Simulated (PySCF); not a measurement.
# C2H10Si2 (SMILES CC[SiH2][SiH3]) at 6 levels

Aim: a comparison of 6 runs (HF/STO-3G, HF/3-21G, B3LYP/6-31G, B3LYP/6-31G*, PBE0/def2-SVP, MP2/def2-SVPD) of C2H10Si2. 

The calculation is run with PySCF 2.14.0.

### Step 1. The molecule

The species is C2H10Si2 (14 atoms), meant as a singlet with charge 0. As SMILES, `CC[SiH2][SiH3]`. Geometry: relaxed at PBE0-D4/def2-TZVP. This is one conformer, not always the lowest.

Bond lengths: C1–C2 1.525 Å, C2–Si3 1.883 Å, Si3–Si4 2.342 Å, C1–H5 1.093 Å, C1–H6 1.093 Å, C1–H7 1.093 Å, C2–H8 1.095 Å, C2–H9 1.095 Å, Si3–H10 1.492 Å, Si3–H11 1.491 Å, Si4–H12 1.490 Å, Si4–H13 1.489 Å, Si4–H14 1.488 Å. Some angles: C1–C2–Si3 113.7°, C2–Si3–Si4 111.8°, C1–C2–H8 110.5°, C1–C2–H9 110.4°, Si3–C2–H8 108.1°, Si3–C2–H9 107.7°, C2–C1–H5 111.4°, C2–C1–H6 111.6°, C2–C1–H7 111.5°, C2–Si3–H10 109.8°.

### Step 2. Energy and forces at HF/STO-3G (run 1)

Contents of input.py:

```python
from pyscf import gto

mol = gto.Mole()
mol.atom = '''
C        0.198000       1.689600       0.788600
C        1.182700       0.635900       0.292000
Si       0.467200      -1.105500       0.242200
Si      -1.395700      -1.240600      -1.171100
H       -0.162600       1.456700       1.793900
H       -0.678200       1.758600       0.138600
H        0.657000       2.680800       0.825600
H        1.538700       0.886500      -0.712900
H        2.071900       0.611900       0.931100
H        0.053100      -1.521600       1.613900
H        1.496600      -2.074100      -0.232900
H       -1.031800      -0.814100      -2.551400
H       -2.497100      -0.358400      -0.695000
H       -1.912700      -2.634900      -1.233400
'''
mol.basis = 'sto-3g'
mol.spin = 0
mol.max_memory = 1860
mol.verbose = 3
mol.build()

hf = mol.RHF()
hf.conv_tol = 1e-10
hf.kernel()
if not hf.converged:
    hf = hf.newton().run(hf.mo_coeff, hf.mo_occ)

energy = hf.e_tot
print('E = %.10f Eh' % energy)
grad = hf.nuc_grad_method().kernel()
dip = hf.dip_moment()
pop, q = hf.mulliken_pop()
```

Launch:

```bash
$ OMP_NUM_THREADS=1 python input.py
```

Log:

```text
converged SCF energy = -651.8635021979
E = -651.8635021979 Eh
--------------- RHF gradients ---------------
         x                y                z
0 C     0.0107212615    -0.0144320588    -0.0061159254
1 C    -0.0173830205     0.0199264759     0.0073419636
2 Si     0.0178226418     0.0326975604     0.0012423785
3 Si     0.0001597984    -0.0014062188     0.0015520499
4 H    -0.0027529926    -0.0008012168     0.0048792613
5 H    -0.0051688207     0.0005807316    -0.0026109714
6 H     0.0018858428     0.0048384205     0.0003369491
7 H     0.0036781007    -0.0020168832    -0.0082563973
8 H     0.0074702766    -0.0044549457     0.0035760963
9 H    -0.0116519803    -0.0103996957     0.0306311453
10 H     0.0213176215    -0.0237436655    -0.0121047048
11 H     0.0094815061     0.0102089890    -0.0309727003
12 H    -0.0244016392     0.0205369570     0.0113694216
13 H    -0.0111785962    -0.0315344497    -0.0008685665
----------------------------------------------
Dipole moment(X, Y, Z, Debye):  0.27227,  0.09920,  0.09373
 ** Mulliken pop  **
pop of  0 C 1s            1.99203
pop of  0 C 2s            1.18359
pop of  0 C 2px           0.99564
pop of  0 C 2py           0.99584
pop of  0 C 2pz           1.00807
pop of  1 C 1s            1.99218
pop of  1 C 2s            1.22473
pop of  1 C 2px           0.99876
pop of  1 C 2py           1.06415
pop of  1 C 2pz           0.99376
pop of  2 Si 1s           1.99963
pop of  2 Si 2s           1.98759
pop of  2 Si 3s           1.24500
pop of  2 Si 2px          1.96509
pop of  2 Si 2py          1.96397
pop of  2 Si 2pz          1.96479
pop of  2 Si 3px          0.80676
pop of  2 Si 3py          0.72742
pop of  2 Si 3pz          0.79587
pop of  3 Si 1s           1.99963
pop of  3 Si 2s           1.98772
pop of  3 Si 3s           1.25699
pop of  3 Si 2px          1.96575
pop of  3 Si 2py          1.96460
pop of  3 Si 2pz          1.96532
pop of  3 Si 3px          0.82754
pop of  3 Si 3py          0.77038
pop of  3 Si 3pz          0.80255
pop of  4 H 1s            0.94711
pop of  5 H 1s            0.94956
pop of  6 H 1s            0.94430
pop of  7 H 1s            0.95563
pop of  8 H 1s            0.95346
pop of  9 H 1s            1.16441
pop of  10 H 1s           1.16256
pop of  11 H 1s           1.16032
pop of  12 H 1s           1.15945
pop of  13 H 1s           1.15787
 ** Mulliken atomic charges  **
charge of    0C =     -0.17516
charge of    1C =     -0.27357
charge of    2Si =      0.54388
charge of    3Si =      0.45952
charge of    4H =      0.05289
charge of    5H =      0.05044
charge of    6H =      0.05570
charge of    7H =      0.04437
charge of    8H =      0.04654
charge of    9H =     -0.16441
charge of   10H =     -0.16256
charge of   11H =     -0.16032
charge of   12H =     -0.15945
charge of   13H =     -0.15787
```

Wall time 6.9 s (1 thread of Intel Xeon at 2.50GHz (Skylake/Cascade Lake), shared host); peak memory 0.12 GiB.

### Step 3. Energy and gradient at HF/3-21G (run 2)

Contents of start.xyz:

```xyz
14
C2H10Si2
C      0.198000     1.689600     0.788600
C      1.182700     0.635900     0.292000
Si     0.467200    -1.105500     0.242200
Si    -1.395700    -1.240600    -1.171100
H     -0.162600     1.456700     1.793900
H     -0.678200     1.758600     0.138600
H      0.657000     2.680800     0.825600
H      1.538700     0.886500    -0.712900
H      2.071900     0.611900     0.931100
H      0.053100    -1.521600     1.613900
H      1.496600    -2.074100    -0.232900
H     -1.031800    -0.814100    -2.551400
H     -2.497100    -0.358400    -0.695000
H     -1.912700    -2.634900    -1.233400
```

Contents of calc.py:

```python
from pyscf import gto

molecule = gto.M(
    atom='start.xyz',
    charge=0,
    basis='3-21g',
    max_memory=1860,
    verbose=4,
)

hf = molecule.RHF()
hf.conv_tol = 1e-10
hf.kernel()
if not hf.converged:
    hf = hf.newton().run(hf.mo_coeff, hf.mo_occ)

etot = hf.e_tot
print('E = %.10f Eh' % etot)
grad = hf.nuc_grad_method().kernel()
hf.analyze()
```

Launch:

```bash
$ OMP_NUM_THREADS=1 python calc.py
```

Log:

```text
PySCF version 2.14.0

[... 66 lines left out ...]
converged SCF energy = -655.893852087279
[... 21 lines left out ...]
MO #1   energy= -68.2867196062876  occ= 2
[... 6 lines left out ...]
MO #8   energy= -4.19451616742508  occ= 2
[... 6 lines left out ...]
MO #15  energy= -0.754646486844573 occ= 2
[... 6 lines left out ...]
MO #22  energy= -0.480673440717065 occ= 2
[... 6 lines left out ...]
MO #29  energy= 0.231495423508099  occ= 0
[... 6 lines left out ...]
MO #36  energy= 0.366519621361257  occ= 0
[... 6 lines left out ...]
MO #43  energy= 0.536489431624756  occ= 0
[... 6 lines left out ...]
MO #50  energy= 1.09573771517575   occ= 0
[... 6 lines left out ...]
MO #57  energy= 1.35499905599652   occ= 0
[... 6 lines left out ...]
MO #64  energy= 2.28794456917789   occ= 0
[... 42 lines left out ...]
pop of  3 Si 3pz          0.88724
pop of  3 Si 4px          0.00920
pop of  3 Si 4py          0.00920
pop of  3 Si 4pz          0.00921
pop of  4 H 1s            0.90481
pop of  4 H 2s            0.00851
pop of  5 H 1s            0.90741
pop of  5 H 2s            0.00839
pop of  6 H 1s            0.89915
pop of  6 H 2s            0.00895
pop of  7 H 1s            0.89534
pop of  7 H 2s            0.00843
pop of  8 H 1s            0.89208
pop of  8 H 2s            0.00860
pop of  9 H 1s            1.10528
pop of  9 H 2s            0.00151
pop of  10 H 1s           1.10289
pop of  10 H 2s           0.00135
pop of  11 H 1s           1.08947
pop of  11 H 2s           0.00136
pop of  12 H 1s           1.08940
pop of  12 H 2s           0.00132
pop of  13 H 1s           1.08598
pop of  13 H 2s           0.00126
 ** Mulliken atomic charges  **
charge of    0C =     -0.25241
charge of    1C =     -0.39891
charge of    2Si =      0.43740
charge of    3Si =      0.23539
charge of    4H =      0.08668
charge of    5H =      0.08420
charge of    6H =      0.09190
charge of    7H =      0.09623
charge of    8H =      0.09932
charge of    9H =     -0.10679
charge of   10H =     -0.10424
charge of   11H =     -0.09083
charge of   12H =     -0.09071
charge of   13H =     -0.08724
Dipole moment(X, Y, Z, Debye):  0.56956,  0.77212,  0.23742
```

Wall time 6.3 s (1 thread of Intel Xeon at 2.50GHz (Skylake/Cascade Lake), shared host); peak memory 0.14 GiB.

Runs 3 to 4 aren't shown in full; the table further down has their settings and results.

### Step 4. Energy and gradient at PBE0/def2-SVP (run 5)

Contents of run.py:

```python
# CC[SiH2][SiH3]
import pyscf.grad
from pyscf import gto, dft

molecule = gto.Mole()
molecule.atom = '''
C      0.198000     1.689600     0.788600
C      1.182700     0.635900     0.292000
Si     0.467200    -1.105500     0.242200
Si    -1.395700    -1.240600    -1.171100
H     -0.162600     1.456700     1.793900
H     -0.678200     1.758600     0.138600
H      0.657000     2.680800     0.825600
H      1.538700     0.886500    -0.712900
H      2.071900     0.611900     0.931100
H      0.053100    -1.521600     1.613900
H      1.496600    -2.074100    -0.232900
H     -1.031800    -0.814100    -2.551400
H     -2.497100    -0.358400    -0.695000
H     -1.912700    -2.634900    -1.233400
'''
molecule.basis = 'def2-svp'
molecule.verbose = 3
molecule.spin = 0
molecule.max_memory = 1860
molecule.build()

mf = dft.RKS(molecule)
mf.xc = 'pbe0'
mf.conv_tol = 1e-10
mf.grids.level = 5
mf.kernel()
if not mf.converged:
    mf = mf.newton().run(mf.mo_coeff, mf.mo_occ)

energy = mf.e_tot
print(f'total energy: {energy:.8f} hartree')
grad = mf.Gradients().kernel()
mf.analyze()
```

Launch:

```bash
$ OMP_NUM_THREADS=1 python run.py
```

Log:

```text
converged SCF energy = -660.617759897776
[... 13 lines left out ...]
MO #4   energy= -10.23148272533    occ= 2
[... 9 lines left out ...]
MO #14  energy= -0.640273978450997 occ= 2
[... 9 lines left out ...]
MO #24  energy= -0.318039499015735 occ= 2
[... 9 lines left out ...]
MO #34  energy= 0.126251336147728  occ= 0
[... 9 lines left out ...]
MO #44  energy= 0.357823979485569  occ= 0
[... 9 lines left out ...]
MO #54  energy= 0.565329258895537  occ= 0
[... 9 lines left out ...]
MO #64  energy= 0.724829897659235  occ= 0
[... 9 lines left out ...]
MO #74  energy= 1.03746441188965   occ= 0
[... 9 lines left out ...]
MO #84  energy= 1.61675117817673   occ= 0
[... 9 lines left out ...]
MO #94  energy= 1.8735219363187    occ= 0
[... 9 lines left out ...]
MO #104 energy= 2.23941591253599   occ= 0
[... 9 lines left out ...]
MO #114 energy= 3.05005631635536   occ= 0
[... 15 lines left out ...]
Dipole moment(X, Y, Z, Debye):  0.55790,  0.84274,  0.23552
```

It took 100 s on 1 thread of Intel Xeon at 2.50GHz (Skylake/Cascade Lake), shared host; peak memory 1.2 GiB.

### Step 5. Energy and forces at MP2/def2-SVPD (run 6)

Contents of job.py:

```python
from pyscf import gto, mp

mol = gto.M(
    atom=[
    ('C', (0.198000, 1.689600, 0.788600)),
    ('C', (1.182700, 0.635900, 0.292000)),
    ('Si', (0.467200, -1.105500, 0.242200)),
    ('Si', (-1.395700, -1.240600, -1.171100)),
    ('H', (-0.162600, 1.456700, 1.793900)),
    ('H', (-0.678200, 1.758600, 0.138600)),
    ('H', (0.657000, 2.680800, 0.825600)),
    ('H', (1.538700, 0.886500, -0.712900)),
    ('H', (2.071900, 0.611900, 0.931100)),
    ('H', (0.053100, -1.521600, 1.613900)),
    ('H', (1.496600, -2.074100, -0.232900)),
    ('H', (-1.031800, -0.814100, -2.551400)),
    ('H', (-2.497100, -0.358400, -0.695000)),
    ('H', (-1.912700, -2.634900, -1.233400)),
],
    charge=0,
    basis='def2-svpd',
    max_memory=1860,
    verbose=4,
)

myscf = mol.RHF()
myscf.conv_tol = 1e-10
myscf.kernel()
if not myscf.converged:
    myscf = myscf.newton().run(myscf.mo_coeff, myscf.mo_occ)

pt = mp.MP2(myscf, frozen=12).run()
etot = pt.e_tot
print('E = %.10f Eh' % etot)
grad = pt.nuc_grad_method().kernel()
dip = myscf.dip_moment()
pop, q = myscf.mulliken_pop()
```

Launch:

```bash
$ OMP_NUM_THREADS=1 python job.py
```

Log:

```text
PySCF version 2.14.0

[... 68 lines left out ...]
converged SCF energy = -659.1868605045
[... 17 lines left out ...]
Dipole moment(X, Y, Z, Debye):  0.54812,  0.78075,  0.21283
[... 144 lines left out ...]
pop of  10 H 3pz         -0.00286
pop of  11 H 1s           0.73869
pop of  11 H 2s           0.27716
pop of  11 H 2px          0.00130
pop of  11 H 2py          0.00130
pop of  11 H 2pz          0.00823
pop of  11 H 3px         -0.00812
pop of  11 H 3py         -0.00673
pop of  11 H 3pz         -0.01208
pop of  12 H 1s           0.73896
pop of  12 H 2s           0.27455
pop of  12 H 2px          0.00565
pop of  12 H 2py          0.00363
pop of  12 H 2pz          0.00159
pop of  12 H 3px         -0.01380
pop of  12 H 3py         -0.00327
pop of  12 H 3pz         -0.00733
pop of  13 H 1s           0.73766
pop of  13 H 2s           0.28766
pop of  13 H 2px          0.00192
pop of  13 H 2py          0.00825
pop of  13 H 2pz          0.00073
pop of  13 H 3px         -0.00941
pop of  13 H 3py         -0.00135
pop of  13 H 3pz         -0.00711
 ** Mulliken atomic charges  **
charge of    0C =      0.28246
charge of    1C =     -0.70303
charge of    2Si =      0.28584
charge of    3Si =     -0.04149
charge of    4H =      0.04682
charge of    5H =     -0.01780
charge of    6H =      0.04970
charge of    7H =      0.09921
charge of    8H =      0.07143
charge of    9H =     -0.01148
charge of   10H =     -0.04358
charge of   11H =      0.00025
charge of   12H =      0.00002
charge of   13H =     -0.01835
```

Wall time 3.9 min (1 thread of Intel Xeon at 2.50GHz (Skylake/Cascade Lake), shared host); peak memory 2 GiB.

### Step 6. All runs side by side

```tsv
run	level	integration grid	frozen core orbitals	energy (Eh)	dipole moment (D) of the reference	HOMO energy (eV)	LUMO energy (eV)	wall time
1	HF/STO-3G	–	–	-651.863502	0.30	-8.45	11.05	6.9 s
2	HF/3-21G	–	–	-655.893852	0.99	-10.59	3.96	6.3 s
3	B3LYP/6-31G	5	–	-661.141146	0.99	-7.77	0.67	62 s
4	B3LYP/6-31G* (spherical functions)	5	–	-661.213304	1.05	-7.64	0.45	81 s
5	PBE0/def2-SVP	5	–	-660.617760	1.04	-7.99	0.43	100 s
6	MP2/def2-SVPD	–	12	-659.709644	0.98	-10.62	2.49	3.9 min
```

### Step 7. Results

```
                                           quantity          value
                                run 6: total energy  -659.70964 Eh
        run 6: dipole moment (Hartree–Fock density)         0.98 D
         run 6: HOMO energy (Hartree–Fock orbitals)      -10.62 eV
         run 6: LUMO energy (Hartree–Fock orbitals)        2.49 eV
       run 6: HOMO–LUMO gap (Hartree–Fock orbitals)       13.12 eV
run 6: correlation energy (12 core orbitals frozen)     -522.8 mEh
                    run 6: largest force on an atom     0.387 eV/Å
```

What this shows: Over runs 1, 2, 3, 4, 5 the dipole moment (its size) runs from 0.30 D (HF/STO-3G) to 1.05 D (B3LYP/6-31G*). The two ends differ in method and basis. Over runs 1, 2, 3, 4, 5 the HOMO–LUMO gap runs from 8.09 eV (B3LYP/6-31G*) to 19.51 eV (HF/STO-3G). Totals of different functionals can't be ranked against each other. In run 1 the basis is minimal, so the values are rough. All runs together took 8.1 min, the longest 3.9 min.
